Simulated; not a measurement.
# C2H8FNO2Si: molecular dynamics, part 2 of 2

Purpose: to follow the molecule's vibrations and see whether its bonds hold. The start is relaxed first. Runs: 150 steps of 0.5 fs under a Nosé-Hoover thermostat at 300 K; 150 steps of 0.25 fs under a Langevin thermostat, set from 300 K to 600 K by a schedule. SMILES of the start: COC(O)(F)N[SiH3].

RKS PBE-D4/6-31G*.

## Step 8: Run 2

150 steps of 0.25 fs under a Langevin thermostat, set from 300 K to 600 K by a schedule, starting from the last frame of an earlier run, with new velocities.

input.yaml

```yaml
crystal:
  periodic: [false, false, false]
  atoms:
    - { symbol: C, position_ang: [1.253329, -1.775848, -0.679669] }
    - { symbol: O, position_ang: [0.722324, -0.739729, -1.448171] }
    - { symbol: C, position_ang: [-0.141785, 0.127106, -0.783093] }
    - { symbol: O, position_ang: [-1.172637, -0.633053, -0.068629] }
    - { symbol: F, position_ang: [-0.720821, 0.780434, -1.917298] }
    - { symbol: "N", position_ang: [0.359647, 1.003273, 0.226409] }
    - { symbol: Si, position_ang: [-0.883808, 1.453323, 1.393978] }
    - { symbol: H, position_ang: [0.591529, -2.6249, -0.512372] }
    - { symbol: H, position_ang: [2.10479, -2.210881, -1.218951] }
    - { symbol: H, position_ang: [1.69203, -1.43753, 0.280124] }
    - { symbol: H, position_ang: [-2.042736, -0.674177, -0.522133] }
    - { symbol: H, position_ang: [1.323601, 1.310763, 0.212701] }
    - { symbol: H, position_ang: [-2.223116, 1.575857, 0.764216] }
    - { symbol: H, position_ang: [-0.88427, 0.505857, 2.575409] }
    - { symbol: H, position_ang: [-0.461959, 2.771685, 1.944161] }
basis:
  gaussian: { orbitals: "6-31G*" }
hamiltonian:
  xc: pbe
  dispersion: d4
md:
  timestep: 0.25
  n_steps: 150
  ensemble: nvt_langevin
  temperature: 300.0
  initial_velocities: maxwell_boltzmann
  seed: 162297
  friction: 0.005
  temperature_schedule:
    - { n_steps: 37, end_temperature: 300.0 }
    - { n_steps: 113, end_temperature: 600.0 }
scf:
  lower_state_search: "off"
```

The run is started by

```bash
$ dft run input.yaml --threads 2 --pin off --max-ram 3072MiB --backend cpu --events-out ev --progress --plain --runs-dir out
```

The program printed, shortened:

```text
Warning: RAYON_NUM_THREADS=2 ignored (pool sized by the plan → 2); use --threads N
[...]
Functional definition: PBE
[...]
1474 factors; their error is unknown
[...]
mean field -18366.35011786 eV, -674.9509176721 hartree, gradient 6.5e-6 eV, S^2 0.000000; 0 other end points of the search recorded, 0 dependent functions left out
[...]
reference -18366.35015112 eV, -674.9509188945 hartree; 33, 33 occupied and 92, 92 virtual orbitals, 1474 factors
md step     0: t =     0.00 fs  T =   280.0 K (target 300.0 K)  F+E_penalty+E_count = -18366.68753668 eV  E_kin = 0.542892 eV  (20 SCF iters)
[...]
md step    18: t =     4.50 fs  T =   232.9 K (target 300.0 K)  F+E_penalty+E_count = -18366.57284388 eV  E_kin = 0.451553 eV  (22 SCF iters)
[...]
md step    36: t =     9.00 fs  T =   233.4 K (target 300.0 K)  F+E_penalty+E_count = -18366.59025355 eV  E_kin = 0.452568 eV  (22 SCF iters)
[...]
md step    54: t =    13.50 fs  T =   265.8 K (target 343.8 K)  F+E_penalty+E_count = -18366.67370135 eV  E_kin = 0.515268 eV  (22 SCF iters)
[...]
md step    72: t =    18.00 fs  T =   315.8 K (target 391.6 K)  F+E_penalty+E_count = -18366.80049866 eV  E_kin = 0.612336 eV  (22 SCF iters)
md step    73: t =    18.25 fs  T =   319.1 K (target 394.2 K)  F+E_penalty+E_count = -18366.80758575 eV  E_kin = 0.618728 eV  (22 SCF iters)
```

## Step 9: The output, continued: dynamics from the last frame of an earlier run

The log, continued, shortened:

```text
md step    74: t =    18.50 fs  T =   327.6 K (target 396.9 K)  F+E_penalty+E_count = -18366.81375974 eV  E_kin = 0.635253 eV  (22 SCF iters)
[...]
md step    93: t =    23.25 fs  T =   276.5 K (target 447.3 K)  F+E_penalty+E_count = -18366.78677745 eV  E_kin = 0.536100 eV  (22 SCF iters)
[...]
md step   112: t =    28.00 fs  T =   241.1 K (target 497.8 K)  F+E_penalty+E_count = -18366.71373937 eV  E_kin = 0.467450 eV  (22 SCF iters)
[...]
md step   131: t =    32.75 fs  T =   321.7 K (target 548.2 K)  F+E_penalty+E_count = -18366.80441116 eV  E_kin = 0.623721 eV  (22 SCF iters)
[...]
md step   149: t =    37.25 fs  T =   313.9 K (target 596.0 K)  F+E_penalty+E_count = -18366.77396359 eV  E_kin = 0.608646 eV  (22 SCF iters)
[...]
md step   150: t =    37.50 fs  T =   294.5 K (target 598.7 K)  F+E_penalty+E_count = -18366.76853069 eV  E_kin = 0.570966 eV  (22 SCF iters)
[...]
Atom 7 at     0.420274    -2.440961    -0.371244 Å, force     0.727867    -0.000602     0.040346 eV/Å
Atom 8 at     2.025326    -2.344584    -1.243584 Å, force     0.199024     0.049427     0.198989 eV/Å
Atom 9 at     1.729404    -1.444727     0.366426 Å, force     0.340919    -0.094858    -0.068297 eV/Å
Atom 10 at    -1.772017    -0.999441    -0.879182 Å, force    -0.534048    -0.280739    -0.129903 eV/Å
Atom 11 at     1.019692     1.636307    -0.179361 Å, force     0.303815     0.000036    -0.193150 eV/Å
Atom 12 at    -2.007563     2.156271     1.145739 Å, force     0.106797    -0.062272     0.297802 eV/Å
Atom 13 at    -1.033102     0.263931     2.408362 Å, force    -0.154367    -0.276490    -0.017171 eV/Å
Atom 14 at     0.259661     2.233549     2.363911 Å, force    -0.641655    -0.026220    -0.447677 eV/Å
Dipole moment:     0.086421    -0.310279    -0.046899 e Å
Checks for a lower state left out: stability, starts, cluster_reference, orbital_swaps, neighbouring_geometries, increment
```

It took 9 min on 2 threads of Arm Neoverse N1, shared host; peak memory 0.17 GiB.

## Step 10: Frames and traces

One step in 8; energies are changes from step 0:

```csv
time (fs),T (K),potential energy change (meV/atom)
0.0,280,0.0
2.0,200,9.1
4.0,220,7.7
6.0,186,11.4
8.0,210,10.9
10.0,248,4.4
12.0,255,4.5
14.0,269,-0.1
16.0,309,-3.2
18.0,316,-7.5
20.0,317,-9.0
22.0,305,-9.6
24.0,253,-4.0
26.0,244,-1.8
28.0,241,-1.7
30.0,264,-3.6
32.0,318,-8.8
34.0,299,-4.6
36.0,307,-5.2
37.5,294,-5.4
```

time (fs), T (K) and a bar:
```
      0.0        280 ####################
      1.8        204 #####
      3.2        210 ######
      5.0        224 #########
      6.5        179 
      8.2        223 #########
      9.8        244 #############
     11.5        252 ###############
     13.0        261 ################
     14.8        281 ####################
     16.2        309 ##########################
     18.0        316 ###########################
     19.5        330 ##############################
     21.2        303 #########################
     22.8        282 #####################
     24.5        242 #############
     26.0        244 #############
     27.8        241 ############
     29.2        235 ###########
     31.0        319 ############################
     32.5        328 ##############################
     34.2        286 #####################
     35.8        297 #######################
     37.5        294 #######################
```

## Step 11: Positions and forces

Extended XYZ, with forces in eV/Å:

```xyz
15
time_fs=5.2 T=210 dE=0.1364
C     1.271   -1.801   -0.682   -0.065   -0.330    0.572
O     0.707   -0.739   -1.453    0.961    0.422    0.406
C    -0.128    0.144   -0.790   -1.381   -1.176   -0.289
O    -1.165   -0.627   -0.077   -0.620    0.498   -0.555
F    -0.728    0.762   -1.917   -0.032    0.306    0.928
N     0.327    1.037    0.214    0.369   -0.404   -1.173
Si   -0.873    1.452    1.409   -0.151   -0.449    0.520
H     0.491   -2.567   -0.431    0.468    0.198   -0.402
H     2.131   -2.205   -1.258   -0.527   -0.030   -0.011
H     1.676   -1.467    0.291   -0.006    0.285    0.016
H    -2.046   -0.642   -0.563    1.271    0.184    0.032
H     1.307    1.286    0.320    0.067   -0.009   -0.523
H    -2.236    1.543    0.731    0.403    0.346    0.527
H    -0.761    0.392    2.468   -0.506    0.160    0.202
H    -0.363    2.715    2.077   -0.252   -0.001   -0.251
15
time_fs=10.8 T=253 dE=0.0707
C     1.287   -1.833   -0.668   -0.832    1.613   -0.023
O     0.709   -0.733   -1.456    1.178   -0.051    0.593
C    -0.150    0.130   -0.797    0.106   -0.695    0.382
O    -1.158   -0.620   -0.093    0.964    0.456    0.367
F    -0.740    0.747   -1.906   -0.463    0.401    0.343
N     0.304    1.064    0.181    0.581   -0.276   -0.902
Si   -0.861    1.450    1.430    0.843   -0.668    0.735
H     0.471   -2.514   -0.430   -0.073   -0.658   -0.111
H     2.061   -2.222   -1.337    0.107   -0.306    0.272
H     1.653   -1.445    0.305    0.398   -0.100   -0.253
H    -1.885   -0.578   -0.697   -1.613   -0.290   -1.065
H     1.297    1.274    0.278   -0.074    0.028   -0.441
H    -2.190    1.633    0.819   -0.377    0.278    0.117
H    -0.742    0.305    2.406   -0.547    0.284    0.236
H    -0.325    2.665    2.163   -0.198   -0.017   -0.250
15
time_fs=16.0 T=309 dE=-0.0484
C     1.284   -1.835   -0.655   -0.845    0.355   -0.921
O     0.729   -0.729   -1.450    0.981   -0.440    0.584
C    -0.169    0.103   -0.803    1.033    0.546    0.700
O    -1.151   -0.609   -0.112   -2.307   -0.026   -2.120
F    -0.762    0.737   -1.887   -0.588    0.275   -0.435
N     0.292    1.085    0.134   -0.075   -0.536   -0.020
Si   -0.846    1.441    1.462    0.188   -0.475   -0.585
H     0.488   -2.591   -0.453    0.294    0.344    0.085
H     2.028   -2.282   -1.345    0.017    0.156    0.463
H     1.709   -1.457    0.287    0.198   -0.111    0.030
H    -1.848   -0.592   -0.878    0.744   -0.570    1.788
H     1.283    1.301    0.134    0.123    0.209   -0.145
H    -2.229    1.773    0.937    0.306   -0.074    0.160
H    -0.846    0.280    2.397   -0.274    0.074    0.310
H    -0.327    2.633    2.178    0.205    0.274    0.105
15
time_fs=21.5 T=301 dE=-0.1448
C     1.270   -1.823   -0.656    0.850   -0.328    0.026
O     0.768   -0.736   -1.439   -0.013    0.204    0.462
C    -0.169    0.092   -0.798    0.119    0.879   -0.444
O    -1.173   -0.600   -0.145    0.541   -0.269    1.395
F    -0.801    0.732   -1.871   -0.063   -0.092   -0.767
N     0.286    1.104    0.088   -0.071   -0.760    0.975
Si   -0.823    1.425    1.488    0.352    0.538   -0.537
H     0.552   -2.629   -0.437   -0.495    0.373    0.185
H     2.028   -2.322   -1.285    0.097    0.302   -0.105
H     1.788   -1.497    0.278   -0.373    0.026   -0.207
H    -1.817   -0.750   -0.829   -1.208   -0.391   -0.957
H     1.267    1.377   -0.025   -0.347    0.104    0.162
H    -2.213    1.893    1.117    0.257   -0.183   -0.236
H    -1.003    0.293    2.437    0.169   -0.096    0.146
H    -0.258    2.635    2.208    0.185   -0.308   -0.099
15
time_fs=26.8 T=249 dE=-0.0332
C     1.278   -1.816   -0.648    0.517   -1.030    0.354
O     0.801   -0.735   -1.416   -0.661    0.980   -0.073
C    -0.167    0.101   -0.804   -1.218   -0.004   -1.073
O    -1.201   -0.602   -0.166   -0.176   -0.678    0.846
F    -0.836    0.732   -1.868    0.481   -0.206   -1.012
N     0.274    1.113    0.061   -0.479   -0.783    1.652
Si   -0.798    1.417    1.507    0.581   -0.155   -0.321
H     0.518   -2.604   -0.379    0.217    0.687   -0.247
H     2.074   -2.295   -1.252   -0.299    0.029   -0.190
H     1.806   -1.508    0.266   -0.205    0.297    0.385
H    -1.883   -0.941   -0.809    0.897    0.591    0.160
H     1.210    1.470   -0.119   -0.082    0.039    0.197
H    -2.130    1.970    1.208   -0.415    0.084   -0.495
H    -1.107    0.278    2.468    0.482    0.189   -0.280
H    -0.157    2.553    2.236    0.360   -0.042    0.096
15
time_fs=32.2 T=329 dE=-0.1294
C     1.302   -1.819   -0.626    0.142    0.975    0.701
O     0.828   -0.716   -1.397   -0.858    1.184   -0.588
C    -0.189    0.107   -0.842   -0.660   -0.351    0.457
O    -1.229   -0.613   -0.167    0.688   -0.243    0.349
F    -0.862    0.734   -1.877    0.530   -0.296   -1.258
N     0.248    1.105    0.058   -0.091   -0.546    1.334
Si   -0.771    1.410    1.517    0.121    0.591   -0.628
H     0.469   -2.463   -0.362   -0.284   -0.684   -0.068
H     2.068   -2.286   -1.264   -0.143   -0.190    0.162
H     1.745   -1.477    0.344    0.071   -0.069   -0.377
H    -1.838   -1.012   -0.832    0.364    0.372   -0.030
H     1.137    1.579   -0.157   -0.475   -0.363    0.138
H    -2.099    2.082    1.185    0.353   -0.210   -0.014
H    -1.094    0.290    2.452    0.212   -0.189   -0.118
H     0.046    2.401    2.301    0.030    0.021   -0.060
15
time_fs=37.5 T=294 dE=-0.0810
C     1.324   -1.811   -0.591   -1.984    0.651   -0.179
O     0.842   -0.695   -1.404   -0.955    0.579   -0.218
C    -0.236    0.097   -0.867    1.083    0.128    1.969
O    -1.242   -0.633   -0.151    0.966    0.102   -0.630
F    -0.867    0.731   -1.901    0.185   -0.402   -1.162
N     0.215    1.081    0.074   -0.462   -1.102    0.413
Si   -0.744    1.412    1.515    0.819    0.735    0.125
H     0.420   -2.441   -0.371    0.728   -0.001    0.040
H     2.025   -2.345   -1.244    0.199    0.049    0.199
H     1.729   -1.445    0.366    0.341   -0.095   -0.068
H    -1.772   -0.999   -0.879   -0.534   -0.281   -0.130
H     1.020    1.636   -0.179    0.304    0.000   -0.193
H    -2.008    2.156    1.146    0.107   -0.062    0.298
H    -1.033    0.264    2.408   -0.154   -0.277   -0.017
H     0.260    2.233    2.364   -0.642   -0.026   -0.448
```

On run 2: Under a schedule from 300 to 600 K over 38 fs, the atoms average 296 K over the last tenth of the run. Such a rate, of order 10^16 K/s, is far beyond any furnace or quench, and the atoms lag the set-point. The bonds all hold.

## Step 12: Outcome

This closing draws on all 2 parts.

| quantity | value |
| --- | --- |
| relaxation of the start | 11 moves, 0.875 eV lower |
| run 1: length | 150 steps of 0.5 fs |
| run 1: temperature, first and last step | 300 and 307 K |
| run 1: temperature, second half | mean 301 K, from 278 to 325 K |
| run 1: potential energy, second half | +40 meV/atom from this run's first step |
| run 1: largest change of the conserved energy | 0.11 meV/atom |
| run 1: bonds formed or broken | 0 |
| run 2: length | 150 steps of 0.25 fs |
| run 2: temperature, first and last step | 280 and 294 K |
| run 2: temperature, second half | mean 284 K, from 226 to 330 K |
| run 2: potential energy, second half | -5 meV/atom from this run's first step |
| run 2: bonds formed or broken | 0 |

What this shows: Mean temperatures of the second halves: 301 K, 284 K. No bond formed or broke in any run. Averages from a run of 38 fs with 15 atoms are rough. The nuclei move classically, without zero-point motion, which matters most for hydrogen.
